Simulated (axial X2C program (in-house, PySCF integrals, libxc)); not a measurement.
# WGa: bond curves with and without spin–orbit coupling

What are the state, bond length, wavenumber and bond energy of WGa, and what does spin–orbit coupling change?

Method: all-electron X2C, W dyall-cv3z, Ga dyall-cv3z; program: an in-house X2C program for linear molecules on PySCF integrals.

All values are calculated.

**1. Input**

The input, task.json:

```json
{
 "zs": [
  74,
  31
 ],
 "q": 0,
 "bas": [
  "dyall-cv3z",
  "dyall-cv3z"
 ],
 "levels": [
  "PBE0",
  "HF",
  "BHandHLYP"
 ],
 "cc": true,
 "r0": 2.61,
 "thr": -1.0,
 "nmax": 90,
 "npts": 10,
 "nst": 2,
 "ntry": 6
}
```

Keys: zs atomic numbers; q charge; bas basis sets; levels methods (HF also brings MP2); cc coupled cluster on or off; r0 starting distance in Å; thr threshold in hartree for freezing inner shells (an s shell follows its p shell); nmax most natural virtual spinors; npts points asked for on the curve; nst determinants followed; ntry starts of the search.

Command:

```sh
python so2c.py task.json out
```

Spin-free means the one-electron spin-free X2C Hamiltonian; two-component (2c) means X2C with spin–orbit coupling and atomic mean-field two-electron Coulomb and Gaunt terms. Basis: W dyall-cv3z contracted to [13s14p9d7f4g], Ga dyall-cv3z contracted to [9s9p7d4f1g]; Gaussian nuclei, density fitting. Masses: W 183.951 u, Ga 68.926 u.

Notation: σ, π±, δ± give the projection m of an orbital's angular momentum (0, ±1, ±2), α and β its spin, Λ and M_S the sums; ω is the projection of a spinor's total angular momentum and Ω the sum. Logs are in hartree.

The results follow Hamiltonian by Hamiltonian and level by level.

**2. Search for the lowest determinant**

Determinants are compared with PBE0 at 2.610 Å.

Spin-free determinants:

```
ΔE (eV)             state                                            open shells
   0.00  M_S = 5/2, Λ = 0           beyond closed shells: σα, π+α, π-α, δ+α, δ-α
   0.84  M_S = 5/2, Λ = 1  beyond closed shells: 2 × σα, π+α, π+β, π-α, δ+α, δ-α
   1.01  M_S = 7/2, Λ = 1   beyond closed shells: 2 × σα, 2 × π+α, π-α, δ+α, δ-α
   1.18  M_S = 3/2, Λ = 1          beyond closed shells: π+α, π+β, π-α, δ+α, δ-α
   1.32  M_S = 7/2, Λ = 0       beyond closed shells: 3 × σα, π+α, π-α, δ+α, δ-α
   1.35  M_S = 3/2, Λ = 0           beyond closed shells: σβ, π+α, π-α, δ+α, δ-α
   1.45  M_S = 3/2, Λ = 3           beyond closed shells: σα, π+α, π+β, π-α, δ+α
```

Two-component determinants:

| ΔE (eV) | state | open shells |
| --- | --- | --- |
| 0.00 | Ω = 5/2 | excess of +ω over −ω: ω = 5/2 |
| 0.79 | Ω = 7/2 | excess of +ω over −ω: 2 × ω = 1/2, ω = 5/2 |
| 0.91 | Ω = 3/2 | excess of +ω over −ω: ω = 1/2, ω = -3/2, ω = 5/2 |
| 1.12 | Ω = 9/2 | excess of +ω over −ω: ω = 1/2, ω = 3/2, ω = 5/2 |
| 1.18 | Ω = 3/2 | excess of +ω over −ω: ω = 1/2, ω = -3/2, ω = 5/2 |
| 1.27 | Ω = 1/2 | excess of +ω over −ω: ω = -1/2, ω = -3/2, ω = 5/2 |
| 1.34 | Ω = 1/2 | excess of +ω over −ω: 2 × ω = 3/2, ω = -5/2 |

**3. PBE0, spin-free**

State followed: M_S = 5/2, Λ = 0 (beyond closed shells: σα, π+α, π-α, δ+α, δ-α). The scan is laid around 2.628 Å, a first estimate of the minimum, and this SCF restarts from the orbitals of the search.

Output at 2.628 Å:

```text
spin-free X2C-1e  PBE0
basis functions 293  fitting functions 1517  grid points 5800
iter        total energy     max residual
   1     -18086.461613973     1.72e+01
   2     -18087.184042637     6.74e-03
   3     -18087.183127261     8.78e-03
   4     -18087.185045965     1.34e-03
   5     -18087.185021589     1.47e-03
   6     -18087.185105780     3.64e-04
   7     -18087.185107460     1.17e-04
   8     -18087.185107875     1.09e-05
   9     -18087.185107904     1.14e-05
  10     -18087.185107927     8.18e-06
  11     -18087.185107940     4.82e-06
  12     -18087.185107947     2.49e-06
  13     -18087.185107950     1.64e-06
  14     -18087.185107950     2.71e-07
converged
one-electron -25787.00809652  Coulomb 7642.36927813  exact exchange -99.47595261  xc functional -304.99290995  nuclear repulsion 461.92257300
```

Along the bond, energies from the lowest point:

| R (Å) | E (eV) | μ (D) | HOMO (eV) | LUMO (eV) | iterations |
| --- | --- | --- | --- | --- | --- |
| 2.286 | 0.5429 | -0.78 | -4.64 | -2.49 | 16 |
| 2.392 | 0.2164 | -0.69 | -4.66 | -2.33 | 16 |
| 2.470 | 0.0817 | -0.60 | -4.67 | -2.23 | 16 |
| 2.549 | 0.0153 | -0.47 | -4.67 | -2.15 | 15 |
| 2.628 | 0.0000 | -0.32 | -4.67 | -2.09 | 14 |
| 2.720 | 0.0287 | -0.11 | -4.65 | -2.04 | 16 |
| 2.812 | 0.0925 | 0.12 | -4.64 | -2.00 | 16 |
| 2.930 | 0.2077 | 0.44 | -4.61 | -1.99 | 16 |
| 3.075 | 0.3765 | 0.85 | -4.56 | -2.00 | 16 |
| 3.285 | 0.6391 | 1.43 | -4.49 | -2.04 | 16 |

Dipoles are positive if Ga is the positive end.

Outer orbitals at the reference distance:

```json
{"symmetry": "δ+α", "occupied": "yes", "ε (eV)": "-22.22", "atomic character": "100% Ga d"}
{"symmetry": "δ-α", "occupied": "yes", "ε (eV)": "-22.22", "atomic character": "100% Ga d"}
{"symmetry": "δ+β", "occupied": "yes", "ε (eV)": "-22.19", "atomic character": "100% Ga d"}
{"symmetry": "δ-β", "occupied": "yes", "ε (eV)": "-22.19", "atomic character": "100% Ga d"}
{"symmetry": "π+α", "occupied": "yes", "ε (eV)": "-22.08", "atomic character": "100% Ga d"}
{"symmetry": "π-α", "occupied": "yes", "ε (eV)": "-22.08", "atomic character": "100% Ga d"}
{"symmetry": "π-β", "occupied": "yes", "ε (eV)": "-22.05", "atomic character": "100% Ga d"}
{"symmetry": "π+β", "occupied": "yes", "ε (eV)": "-22.05", "atomic character": "100% Ga d"}
{"symmetry": "σα", "occupied": "yes", "ε (eV)": "-22.04", "atomic character": "100% Ga d"}
{"symmetry": "σβ", "occupied": "yes", "ε (eV)": "-22.03", "atomic character": "100% Ga d"}
{"symmetry": "σα", "occupied": "yes", "ε (eV)": "-10.66", "atomic character": "61% Ga s, 14% W s, 12% W d"}
{"symmetry": "σβ", "occupied": "yes", "ε (eV)": "-10.07", "atomic character": "67% Ga s, 10% W p, 10% W s"}
{"symmetry": "σα", "occupied": "yes", "ε (eV)": "-6.18", "atomic character": "55% W s, 18% W d, 17% Ga p"}
{"symmetry": "π+α", "occupied": "yes", "ε (eV)": "-5.75", "atomic character": "85% W d, 11% Ga p, 2% Ga d"}
{"symmetry": "π-α", "occupied": "yes", "ε (eV)": "-5.75", "atomic character": "85% W d, 11% Ga p, 2% Ga d"}
{"symmetry": "δ+α", "occupied": "yes", "ε (eV)": "-5.61", "atomic character": "100% W d"}
{"symmetry": "δ-α", "occupied": "yes", "ε (eV)": "-5.61", "atomic character": "100% W d"}
{"symmetry": "σα", "occupied": "yes", "ε (eV)": "-5.47", "atomic character": "62% W d, 23% Ga p, 9% Ga s"}
{"symmetry": "σβ", "occupied": "yes", "ε (eV)": "-4.67", "atomic character": "52% Ga p, 33% W s, 5% W d"}
{"symmetry": "π-β", "occupied": "no", "ε (eV)": "-2.09", "atomic character": "60% Ga p, 27% W d, 9% W p"}
{"symmetry": "π+β", "occupied": "no", "ε (eV)": "-2.09", "atomic character": "60% Ga p, 27% W d, 9% W p"}
{"symmetry": "π-α", "occupied": "no", "ε (eV)": "-1.94", "atomic character": "45% Ga p, 40% W p, 11% W d"}
{"symmetry": "π+α", "occupied": "no", "ε (eV)": "-1.94", "atomic character": "45% Ga p, 40% W p, 11% W d"}
```

PBE0 fields in the half plane through the axis: z from -2.4 to 4.8 Å across, distance from the axis 0.15 to 2.25 Å upwards; W lies at z = 0 and Ga at z = 2.628 Å; the ELF is damped to zero where the density is low.

log10 density (e/bohr³). Ten even steps from '0' (-3.93 ) to '9' (1.80 ):
```
0001111222211111111110000
0011122222222222222111100
0112223333332222222222110
1122233344333333333332211
1122334444443334444333221
1223345565544444555443321
1223456777654445676543322
1233456898654456897544322
```

ELF. Ten even steps from '0' (0.00 ) to '9' (0.96 ):
```
0001122233221100001111000
0011233344333210112455310
0122334444444322235677752
1123333344445433345789985
1233333444345542223589998
2333224565435531121369999
2333336434534522564258999
3333346525544514727238999
```

Re = 2.617 Å, ωe = 184.2 cm⁻¹, ωexe = 0.527 cm⁻¹, Be = 0.04909 cm⁻¹, De = 1.87 eV, μ = -0.34 D.

**4. HF, spin-free**

Output at 2.628 Å:

```text
spin-free X2C-1e  HF
basis functions 293  fitting functions 1517  grid points 5800
iter        total energy     max residual
   1     -18080.620055829     9.88e-01
   2     -18080.679190396     2.14e-02
   3     -18080.681869132     2.74e-02
   4     -18080.685889048     3.25e-03
   5     -18080.686934938     2.72e-03
   6     -18080.687596917     2.67e-03
   7     -18080.688552168     2.47e-03
   8     -18080.689656780     2.32e-03
   9     -18080.691452325     1.68e-03
  10     -18080.691879127     1.24e-03
  11     -18080.692376029     7.89e-04
  12     -18080.692554511     4.36e-04
  13     -18080.692607033     3.40e-04
  14     -18080.692629851     1.34e-04
  15     -18080.692633419     5.63e-05
  16     -18080.692633988     1.57e-05
  17     -18080.692634000     8.86e-06
  18     -18080.692634014     5.29e-06
  19     -18080.692634017     2.76e-06
  20     -18080.692634018     6.55e-07
converged
one-electron -25791.89719313  Coulomb 7647.61256792  exact exchange -398.33058181  xc functional 0.00000000  nuclear repulsion 461.92257300
```

No constants are quoted: too few points lie around the minimum for a second fit to confirm the first.

**5. BHandHLYP, spin-free**

The SCF at the reference distance of 2.628 Å:

```text
spin-free X2C-1e  BHandHLYP
basis functions 293  fitting functions 1517  grid points 5800
iter        total energy     max residual
   1     -18087.401140711     3.45e-01
   2     -18087.406332028     9.68e-03
   3     -18087.405392068     1.69e-02
   4     -18087.407474801     1.20e-03
   5     -18087.407544670     8.61e-04
   6     -18087.407607817     5.19e-04
   7     -18087.407683130     3.68e-04
   8     -18087.407717986     2.35e-04
   9     -18087.407738907     1.53e-04
  10     -18087.407747808     7.37e-05
  11     -18087.407749796     2.82e-05
  12     -18087.407750076     6.62e-06
  13     -18087.407750092     3.80e-06
  14     -18087.407750098     1.83e-06
  15     -18087.407750099     9.29e-07
converged
one-electron -25788.66508399  Coulomb 7644.11667692  exact exchange -199.01182187  xc functional -205.77009416  nuclear repulsion 461.92257300
```

Re = 2.634 Å, ωe = 180.1 cm⁻¹, ωexe = 0.502 cm⁻¹, Be = 0.04847 cm⁻¹, De = 1.82 eV, μ = 0.02 D.

**6. Correlated methods, spin-free**

Correlated methods: 9 electrons correlated (frozen shells, counted by type: W 5 s, 4 p, 2 d, 1 f; Ga 3 s, 2 p, 1 d), 377 virtual spinors in MP2, 90 natural virtuals in coupled cluster.

Output of the correlated part at 2.628 Å:

```text
correlated 9  virtual 377  natural virtual 90  E(MP2) -0.149307084  MP2 remainder -0.005151991
iter   CCSD correlation   residual
   1     -0.157526700   1.42e-01
   2     -0.165472047   8.13e-02
   3     -0.169094509   4.88e-02
   4     -0.171583575   3.04e-02
   5     -0.172524322   1.23e-02
   6     -0.172675138   4.48e-03
   7     -0.172745480   1.99e-03
   8     -0.172746608   8.37e-04
   9     -0.172749809   3.71e-04
  10     -0.172751200   1.77e-04
  11     -0.172751960   9.18e-05
  12     -0.172752700   3.90e-05
  13     -0.172752939   1.92e-05
  14     -0.172753278   8.60e-06
  15     -0.172753487   4.47e-06
  16     -0.172753664   2.41e-06
  17     -0.172753722   1.02e-06
  18     -0.172753750   5.11e-07
  19     -0.172753763   2.24e-07
(T) -0.010783201  T1 0.1025  D1 0.2477  max T2 0.128
```

T1 in the output is the amplitude norm over the root of the electron number; divide by √2 for the Lee–Taylor value.

MP2: No constants are quoted: the reference is strongly spin-contaminated.

CCSD: Re = 2.661 Å, ωe = 178.4 cm⁻¹, ωexe = 0.556 cm⁻¹, Be = 0.04748 cm⁻¹, De = 1.54 eV. T1 at Re = 0.072 (Lee–Taylor, the printed value over √2).

CCSD(T): Re = 2.642 Å, ωe = 188.5 cm⁻¹, ωexe = 0.544 cm⁻¹, Be = 0.04817 cm⁻¹, De = 1.74 eV. T1 at Re = 0.072 (Lee–Taylor, the printed value over √2).

**7. A higher determinant, spin-free**

State: M_S = 5/2, Λ = 1 (beyond closed shells: 2 × σα, π+α, π+β, π-α, δ+α, δ-α).

Output at the reference distance:

```text
spin-free X2C-1e  PBE0
basis functions 293  fitting functions 1517  grid points 5800
iter        total energy     max residual
   1     -18086.542120233     1.68e+01
   2     -18087.153069704     6.18e-03
   3     -18087.152616328     7.53e-03
   4     -18087.153699170     1.20e-03
   5     -18087.153716090     6.54e-04
   6     -18087.153725134     2.68e-04
   7     -18087.153727995     8.09e-05
   8     -18087.153728165     1.73e-05
   9     -18087.153728238     1.42e-05
  10     -18087.153728258     7.02e-06
  11     -18087.153728261     2.56e-06
  12     -18087.153728261     4.43e-07
converged
one-electron -25787.27129562  Coulomb 7642.69733899  exact exchange -99.49000572  xc functional -305.01233891  nuclear repulsion 461.92257300
```

| R (Å) | E above the lowest PBE0 point (eV) |
| --- | --- |
| 2.286 | 0.932 |
| 2.392 | 0.799 |
| 2.470 | 0.778 |
| 2.549 | 0.802 |
| 2.628 | 0.854 |
| 2.720 | 0.936 |
| 2.812 | 1.030 |
| 2.930 | 1.154 |
| 3.075 | 1.298 |

Re = 2.462 Å, ωe = 199.4 cm⁻¹, ωexe = 1.02 cm⁻¹, Be = 0.05545 cm⁻¹, μ = -1.29 D. Te = 0.78 eV. As a difference of two determinants it need not be a gap between pure terms.

**8. The spin-free curves together**

Energy (eV) of the followed determinant, spin-free, from each level's lowest point:

| R (Å) | PBE0 | HF | MP2 (spin-contaminated) | CCSD | CCSD(T) | BHandHLYP |
| --- | --- | --- | --- | --- | --- | --- |
| 2.286 | 0.543 | 1.040 | 0.621 | n/a | n/a | 0.585 |
| 2.392 | 0.216 | 0.604 | 0.260 | 0.304 | 0.285 | 0.244 |
| 2.470 | 0.082 | 0.386 | 0.107 | 0.135 | 0.120 | 0.099 |
| 2.549 | 0.015 | 0.234 | 0.027 | 0.039 | 0.031 | 0.024 |
| 2.628 | 0.000 | 0.131 | 0.000 | 0.000 | 0.000 | 0.000 |
| 2.720 | 0.029 | 0.056 | 0.017 | 0.006 | 0.018 | 0.020 |
| 2.812 | 0.093 | 0.017 | 0.069 | 0.052 | 0.076 | 0.076 |
| 2.930 | 0.208 | 0.000 | 0.166 | 0.148 | 0.191 | 0.183 |
| 3.075 | 0.376 | 0.012 | 0.306 | n/a | n/a | 0.345 |
| 3.285 | 0.639 | 0.058 | 0.513 | n/a | n/a | 0.603 |

(Part 1 of 2 ends here.)

Run times: 3 of the runs behind this (inputs of 2 atoms) needed 32 to 92 s of wall time each, on one thread of AMD EPYC 7B13 (Zen 3) or Intel Xeon 6975P-C (Granite Rapids). The hosts were shared, so the times are rough.
